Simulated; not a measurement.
**Molecular dynamics of In$_{8}$Cu$_{7}$O$_{16}$, charge -1**

Input file:

```yaml
crystal:
  lattice:
    - [-3.450762, -5.976895, 0.0]
    - [5.176143, -2.988448, 0.0]
    - [0.0, 0.0, 11.78151]
  atoms:
    - { symbol: In, position: [0.70120902, 0.41388201, 0.03957913] }
    - { symbol: In, position: [0.75594336, 0.54742829, 0.49278939] }
    - { symbol: Cu, position: [0.47444409, 0.26056598, 0.27368786] }
    - { symbol: O, position: [0.51200271, 0.22681702, 0.12103048] }
    - { symbol: O, position: [0.48772936, 0.68726781, 0.5646456] }
    - { symbol: O, position: [0.46150132, 0.34743688, 0.41399613] }
    - { symbol: O, position: [0.50497546, 0.65884922, 0.92229563] }
    - { symbol: In, position: [0.50574885, -0.03864752, 0.01265929] }
    - { symbol: In, position: [0.52928165, 0.02986123, 0.51034926] }
    - { symbol: Cu, position: [0.22404269, 0.78999405, 0.23837017] }
    - { symbol: Cu, position: [0.27122475, 0.02915786, 0.77442123] }
    - { symbol: O, position: [0.25640155, 0.77730492, 0.08382003] }
    - { symbol: O, position: [0.24804103, 0.11805293, 0.59518031] }
    - { symbol: O, position: [0.16929253, 0.8651166, 0.38843701] }
    - { symbol: O, position: [0.28108938, 0.13446085, 0.91241736] }
    - { symbol: In, position: [0.26303471, 0.46083765, -0.02580999] }
    - { symbol: In, position: [0.23096778, 0.56731433, 0.48808594] }
    - { symbol: Cu, position: [0.03028591, 0.40608375, 0.23661332] }
    - { symbol: Cu, position: [-0.01208652, 0.71873373, 0.7323719] }
    - { symbol: O, position: [0.00479026, 0.32406728, 0.08654344] }
    - { symbol: O, position: [-0.03925846, 0.73228808, 0.57835626] }
    - { symbol: O, position: [-0.01277652, 0.38860397, 0.39623471] }
    - { symbol: O, position: [0.06078459, 0.70700021, 0.88537763] }
    - { symbol: In, position: [0.02371947, 0.00028389, 0.02059199] }
    - { symbol: In, position: [-0.01232994, 0.05729349, 0.47138914] }
    - { symbol: Cu, position: [0.75700613, 0.8670144, 0.21835324] }
    - { symbol: Cu, position: [0.75732446, 0.18319276, 0.77226563] }
    - { symbol: O, position: [0.83927987, 0.76260468, 0.09050809] }
    - { symbol: O, position: [0.75369008, 0.22579036, 0.59759505] }
    - { symbol: O, position: [0.73848475, 0.93557798, 0.37847509] }
    - { symbol: O, position: [0.74247306, 0.14638573, 0.93150343] }
total_charge: -1
basis:
  ecutwfc: 420.0
kpoints:
  mp_grid: { grid: [1, 2, 1] }
hamiltonian:
  xc: pbe
scf:
  occupations: { method: fermi_dirac, width: 0.05 }
  lower_state_search: "off"
md:
  timestep: 1
  n_steps: 280
  ensemble: nvt_langevin
  temperature: 2400.0
  initial_velocities: maxwell_boltzmann
  seed: 771216
  friction: 0.05
```

Launched with:

```bash
$ dft run input.yaml --threads 2 --pin off --max-ram 5120MiB --backend cpu --events-out ev --progress --plain --runs-dir out
```

It goes on from the last frame of an earlier run, with new velocities.

Output, in part (step lines):

```
md step     0: t =     0.00 fs  T =  2322.6 K  F+E_penalty+E_count = -100217.07295215 eV  E_kin = 9.306720 eV  (18 SCF iters)
md step     1: t =     1.00 fs  T =  2243.7 K  F+E_penalty+E_count = -100217.05057241 eV  E_kin = 8.990585 eV  (15 SCF iters)
md step     2: t =     2.00 fs  T =  2166.9 K  F+E_penalty+E_count = -100216.98908985 eV  E_kin = 8.682890 eV  (15 SCF iters)
md step     3: t =     3.00 fs  T =  2286.2 K  F+E_penalty+E_count = -100216.87674091 eV  E_kin = 9.160846 eV  (14 SCF iters)
md step     4: t =     4.00 fs  T =  2287.6 K  F+E_penalty+E_count = -100216.74700541 eV  E_kin = 9.166560 eV  (14 SCF iters)
md step     5: t =     5.00 fs  T =  2147.4 K  F+E_penalty+E_count = -100216.60895313 eV  E_kin = 8.604731 eV  (11 SCF iters)
md step     6: t =     6.00 fs  T =  2142.3 K  F+E_penalty+E_count = -100216.46660094 eV  E_kin = 8.584487 eV  (12 SCF iters)
md step     7: t =     7.00 fs  T =  1915.9 K  F+E_penalty+E_count = -100216.32761503 eV  E_kin = 7.677252 eV  (11 SCF iters)
[... lines left out ...]
md step   280: t =   280.00 fs  T =  3397.9 K  F+E_penalty+E_count = -100211.12794340 eV  E_kin = 13.615732 eV  (15 SCF iters)
```

The steps, from the saved trajectory:

```csv
time (fs),T (K),potential energy less start (eV)
0.0,2323,0.000
9.0,2187,0.979
18.0,2880,1.496
27.0,1887,3.021
36.0,2072,2.082
45.0,1727,2.341
54.0,1956,2.440
63.0,2071,2.086
72.0,2193,3.777
81.0,2227,3.827
90.0,2855,3.152
99.0,2518,4.017
108.0,3246,4.557
117.0,2833,4.112
126.0,2763,4.208
135.0,2573,4.693
144.0,2093,5.954
153.0,2756,6.045
162.0,2343,5.805
171.0,2260,6.108
180.0,2533,5.548
189.0,2272,6.288
198.0,2324,5.455
207.0,1994,4.483
216.0,1462,5.336
225.0,2207,5.435
234.0,2332,5.551
243.0,2527,6.240
252.0,2804,5.746
261.0,2485,5.146
270.0,3112,5.355
279.0,3395,5.628
```

The run went to its last step. A run of 0.28 ps of so small a system gives no equilibrium averages. Limits of this set-up: coarse k mesh, charged cell in a uniform background, uncorrected.

Mean squared displacements from the first frame to the last, about the centre of mass: In 0.11 Å², Cu 0.34 Å², O 0.53 Å².

Last frame:

```xyz
31
Lattice="-3.4508 -5.9769 0.0000 5.1761 -2.9884 0.0000 0.0000 0.0000 11.7815" Properties=species:S:1:pos:R:3
In -0.410 -5.393 0.341
In 0.241 -5.843 5.725
Cu 0.606 -3.439 2.786
O -1.031 -3.736 1.888
O 2.309 -4.851 7.400
O 0.225 -3.980 5.170
O 1.266 -4.718 10.810
In -1.972 -2.569 -0.041
In -1.607 -2.777 6.282
Cu 3.163 -3.694 2.769
Cu -1.094 -1.789 9.329
O 3.276 -3.426 1.056
O -0.028 -2.392 7.729
O 3.724 -4.215 4.683
O 0.633 -1.384 10.371
In 1.755 -2.641 -0.199
In 1.937 -2.889 6.187
Cu 2.022 -1.167 2.866
Cu 3.964 -2.083 8.463
O 1.697 -0.684 1.063
O 4.009 -2.333 6.684
O 1.775 -1.033 4.799
O 3.503 -2.778 10.009
In -0.236 0.110 -0.157
In 0.287 -0.089 5.630
Cu 1.516 -6.653 3.131
Cu -1.729 -5.546 8.842
O 1.054 -6.330 1.362
O -1.007 -6.094 7.137
O 2.114 -6.285 4.732
O -1.955 -4.298 10.621
```

Run time: 34 min on 2 threads of Arm Neoverse V2, on a shared host, peak memory 1.3 GiB.
